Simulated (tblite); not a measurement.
**CH5NOSi (SMILES O/C=N/[SiH3]) at 3 levels**

Wanted: a comparison of 3 runs (IPEA1-xTB, GFN2-xTB, GFN1-xTB) of CH5NOSi. 

The calculation is run with tblite 0.8.0.

29 further runs of the same task are left out: 29 set aside as unsound or not needed.

### Step 1. The molecule

CH5NOSi has 9 atoms, charge 0, and is taken as a singlet. SMILES: `O/C=N/[SiH3]`. One bond was lengthened or shortened from a relaxed shape.

Bond lengths: O1–C2 1.329 Å, C2–N3 1.438 Å, N3–Si4 1.723 Å, O1–H5 0.971 Å, C2–H6 1.095 Å, Si4–H7 1.465 Å, Si4–H8 1.464 Å, Si4–H9 1.460 Å. Some angles: O1–C2–N3 122.2°, C2–N3–Si4 132.4°, O1–C2–H6 110.2°, N3–C2–H6 127.7°, C2–O1–H5 109.2°, N3–Si4–H7 111.5°, N3–Si4–H8 110.8°, N3–Si4–H9 102.3°, H7–Si4–H8 109.0°, H7–Si4–H9 111.6°.

### Step 2. Energy and forces at IPEA1-xTB (run 1)

script.py

```python
import json
import numpy as np
from ase import Atom, Atoms
from tblite.ase import TBLite
from ase.units import Debye

atoms = Atoms([
    Atom("O", (-1.245686, 2.226987, 0.354966)),
    Atom("C", (-0.744756, 1.025717, 0.623436)),
    Atom("N", (-0.002630, 0.271090, -0.349880)),
    Atom("Si", (0.748250, -1.279020, -0.292590)),
    Atom("H", (-1.023206, 2.469137, -0.558384)),
    Atom("H", (-0.984986, 0.738017, 1.651916)),
    Atom("H", (1.750160, -1.350160, 0.773260)),
    Atom("H", (-0.247020, -2.331850, -0.081280)),
    Atom("H", (1.362620, -1.376130, -1.613540)),
])
start = atoms.get_positions()

atoms.calc = TBLite(
    method="IPEA1-xTB",
    charge=0,
    accuracy=0.1,
    spin_polarization=1.0,
    verbosity=0,
)
print(f"Potential energy: {atoms.get_potential_energy():.6f} eV")
print(f"Dipole: {np.linalg.norm(atoms.get_dipole_moment()) / Debye:.4f} D")
print("Charges:", np.round(atoms.get_charges(), 4))
print("Forces (eV/angstrom):")
for a, F in zip(atoms, atoms.get_forces()):
    print(f"{a.symbol:<2} {F[0]:11.6f} {F[1]:11.6f} {F[2]:11.6f}")
json.dump(dict(energy=atoms.get_potential_energy(), forces=atoms.get_forces().tolist(), dipole=atoms.get_dipole_moment().tolist(), charges=atoms.get_charges().tolist(),
               symbols=atoms.get_chemical_symbols(), start=start.tolist(), final=atoms.positions.tolist()), open("results.json", "w"))
```

Command:

```console
$ python script.py
```

The log of the run:

```text
Potential energy: -427.071350 eV
Dipole: 3.0730 D
Charges: [-0.2188  0.189  -0.2901  0.144   0.2508  0.1243 -0.0658 -0.0657 -0.0677]
Forces (eV/angstrom):
O     1.672532   -3.399071    0.087549
C     2.219149   -0.515125   -5.236647
N    -3.765700    3.080750    5.947520
Si   -0.157215    0.473506   -0.227464
H    -0.139590    0.175764    0.122221
H     0.390374   -0.289849   -0.649074
H    -0.509566    0.007867   -0.598801
H     0.561309    0.522848   -0.145621
H    -0.271292   -0.056690    0.700316
```

Wall time 0.23 s (1 thread of Intel Xeon at 2.70GHz, shared host).

### Step 3. Energy and gradient at GFN2-xTB (run 2)

xtb_job.py

```python
import json
import numpy as np
from tblite.interface import Calculator

symbols = ["O", "C", "N", "Si", "H", "H", "H", "H", "H"]
numbers = np.array([8, 6, 7, 14, 1, 1, 1, 1, 1])
positions = np.array([  # bohr
    [-2.354005, 4.208396, 0.670789],
    [-1.407385, 1.938324, 1.178123],
    [-0.004970, 0.512286, -0.661177],
    [1.413988, -2.416998, -0.552915],
    [-1.933579, 4.665993, -1.055193],
    [-1.861354, 1.394650, 3.121669],
    [3.307323, -2.551433, 1.461250],
    [-0.466800, -4.406558, -0.153597],
    [2.574979, -2.600509, -3.049149],
])

xtb = Calculator("GFN2-xTB", numbers, positions, charge=0, uhf=0)
xtb.set("verbosity", 0)
xtb.set("accuracy", 0.1)
sp = xtb.singlepoint()

print(f"Energy: {sp.get('energy'):.8f} Eh")
eps = np.atleast_2d(sp.get("orbital-energies")) * 27.211386
occ = np.atleast_2d(sp.get("orbital-occupations"))
filled = occ.sum(axis=0) if eps.shape[0] == 1 else occ[0]
homo = np.nonzero(filled > 0.5)[0].max()
print("  MO   occupation   energy/eV")
for i in range(max(0, homo - 4), min(eps.shape[1], homo + 5)):
    print(f"{i + 1:4d} {filled[i]:10.4f} {eps[0, i]:12.4f}")
mu = sp.get("dipole") * 2.541746
print(f"|mu|: {np.linalg.norm(mu):.4f} D, components " + " ".join(f"{c:.4f}" for c in mu))
q = sp.get("charges")
g = sp.get("gradient")
print("atom     charge      dE/dx        dE/dy        dE/dz   (Eh/bohr)")
for i, s in enumerate(symbols):
    print(f"{s:<2}{i + 1:<3} {q[i]:9.4f} {g[i, 0]:12.7f} {g[i, 1]:12.7f} {g[i, 2]:12.7f}")
print(f"gradient norm {np.linalg.norm(g):.6f} Eh/bohr")
out = {k: np.asarray(sp.get(k)).tolist() for k in ("energy", "gradient", "charges", "dipole", "orbital-energies", "orbital-occupations")}
out.update(symbols=symbols, positions=(positions * 0.529177210903).tolist())
json.dump(out, open("results.json", "w"))
```

Command:

```console
$ python xtb_job.py
```

The log of the run:

```text
Energy: -13.38274313 Eh
  MO   occupation   energy/eV
   8     2.0000     -12.3777
   9     2.0000     -11.6875
  10     2.0000     -11.2073
  11     2.0000     -10.8937
  12     2.0000     -10.1438
  13     0.0000      -7.6682
  14     0.0000      -4.2541
  15     0.0000      -3.9316
  16     0.0000      -3.5956
|mu|: 1.3932 D, components -0.7099 1.1374 0.3787
atom     charge      dE/dx        dE/dy        dE/dz   (Eh/bohr)
O 1     -0.3134   -0.0110594    0.0184551    0.0046954
C 2      0.1872   -0.0629544    0.0628389    0.0841845
N 3     -0.3754    0.0748790   -0.0800645   -0.0929642
Si4      0.4568    0.0050676   -0.0069148   -0.0045452
H 5      0.3368    0.0001021   -0.0003133    0.0003609
H 6      0.0584   -0.0054548    0.0045686    0.0083513
H 7     -0.1211   -0.0006207    0.0007489   -0.0000815
H 8     -0.1201   -0.0001512    0.0009565    0.0001607
H 9     -0.1091    0.0001920   -0.0002753   -0.0001620
gradient norm 0.190684 Eh/bohr
```

Run time: 0.25 s. Hardware: 1 thread of Intel Xeon at 2.70GHz, shared host.

### Step 4. Energy and forces at GFN1-xTB (run 3)

script.py

```python
# GFN1-xTB energy and gradient
import json
import numpy as np
from tblite.interface import Calculator
from tblite.interface import symbols_to_numbers

geometry = """
O     -1.245686     2.226987     0.354966
C     -0.744756     1.025717     0.623436
N     -0.002630     0.271090    -0.349880
Si     0.748250    -1.279020    -0.292590
H     -1.023206     2.469137    -0.558384
H     -0.984986     0.738017     1.651916
H      1.750160    -1.350160     0.773260
H     -0.247020    -2.331850    -0.081280
H      1.362620    -1.376130    -1.613540
"""
lines = [l.split() for l in geometry.strip().splitlines()]
symbols = [l[0] for l in lines]
numbers = np.array(symbols_to_numbers(symbols))
positions = np.array([l[1:4] for l in lines], float) / 0.5291772

xtb = Calculator("GFN1-xTB", numbers, positions, charge=0, uhf=0)
xtb.set("verbosity", 0)
xtb.set("accuracy", 0.1)
result = xtb.singlepoint()

print(f"Total energy: {result.get('energy'):.8f} Eh")
eps = np.atleast_2d(result.get("orbital-energies")) * 27.211386
occ = np.atleast_2d(result.get("orbital-occupations"))
filled = occ.sum(axis=0) if eps.shape[0] == 1 else occ[0]
homo = np.nonzero(filled > 0.5)[0].max()
print(f"HOMO {eps[0, homo]:.4f} eV")
if homo + 1 < eps.shape[1]:
    print(f"LUMO {eps[0, homo + 1]:.4f} eV, gap {eps[0, homo + 1] - eps[0, homo]:.4f} eV")
mu = result.get("dipole") * 2.541746
print(f"Dipole moment: {np.linalg.norm(mu):.4f} D, components " + " ".join(f"{c:.4f}" for c in mu))
q = result.get("charges")
g = result.get("gradient")
print("atom     charge      dE/dx        dE/dy        dE/dz   (Eh/bohr)")
for i, s in enumerate(symbols):
    print(f"{s:<2}{i + 1:<3} {q[i]:9.4f} {g[i, 0]:12.7f} {g[i, 1]:12.7f} {g[i, 2]:12.7f}")
print(f"gradient norm {np.linalg.norm(g):.6f} Eh/bohr")
out = {k: np.asarray(result.get(k)).tolist() for k in ("energy", "gradient", "charges", "dipole", "orbital-energies", "orbital-occupations")}
out.update(symbols=symbols, positions=(positions * 0.529177210903).tolist())
json.dump(out, open("results.json", "w"))
```

Command:

```console
$ python script.py
```

The log of the run:

```text
Total energy: -14.55041363 Eh
HOMO -11.2727 eV
LUMO -8.5689 eV, gap 2.7039 eV
Dipole moment: 1.6959 D, components -0.8769 1.3386 0.5615
atom     charge      dE/dx        dE/dy        dE/dz   (Eh/bohr)
O 1     -0.4670   -0.0095338    0.0152229    0.0051085
C 2      0.4036   -0.0515336    0.0473443    0.0742585
N 3     -0.4200    0.0637502   -0.0593575   -0.0907279
Si4      0.2752    0.0015905   -0.0051735    0.0026993
H 5      0.3763    0.0000517   -0.0012199    0.0016744
H 6      0.0573   -0.0047337    0.0049370    0.0057792
H 7     -0.0780    0.0031392    0.0004054    0.0045452
H 8     -0.0771   -0.0042533   -0.0032058    0.0014954
H 9     -0.0703    0.0015228    0.0010471   -0.0048326
gradient norm 0.163671 Eh/bohr
```

Run time: 0.19 s. Hardware: 1 thread of Intel Xeon at 2.70GHz, shared host.

### Step 5. All runs side by side

| run | level | spin polarization | energy (Eh) | dipole moment (D) | largest force (eV/Å) | wall time |
| --- | --- | --- | --- | --- | --- | --- |
| 1 | IPEA1-xTB | 1 | -15.694583 | 3.07 | 7.684 | 0.23 s |
| 2 | GFN2-xTB | – | -13.382743 | 1.39 | 7.391 | 0.25 s |
| 3 | GFN1-xTB | – | -14.550414 | 1.70 | 6.468 | 0.19 s |

### Step 6. Outcome

```
                       quantity         value
            run 3: total energy  -14.55041 Eh
           run 3: dipole moment        1.70 D
             run 3: HOMO energy     -11.27 eV
             run 3: LUMO energy      -8.57 eV
           run 3: HOMO–LUMO gap       2.70 eV
run 3: largest force on an atom    6.468 eV/Å
```

**Reading.** The dipole moment (its size) runs from 1.39 D (GFN2-xTB) to 3.07 D (IPEA1-xTB). Force-field and semi-empirical energies have zeros of their own, so their totals don't compare. All runs together took 0.67 s, the longest 0.25 s.
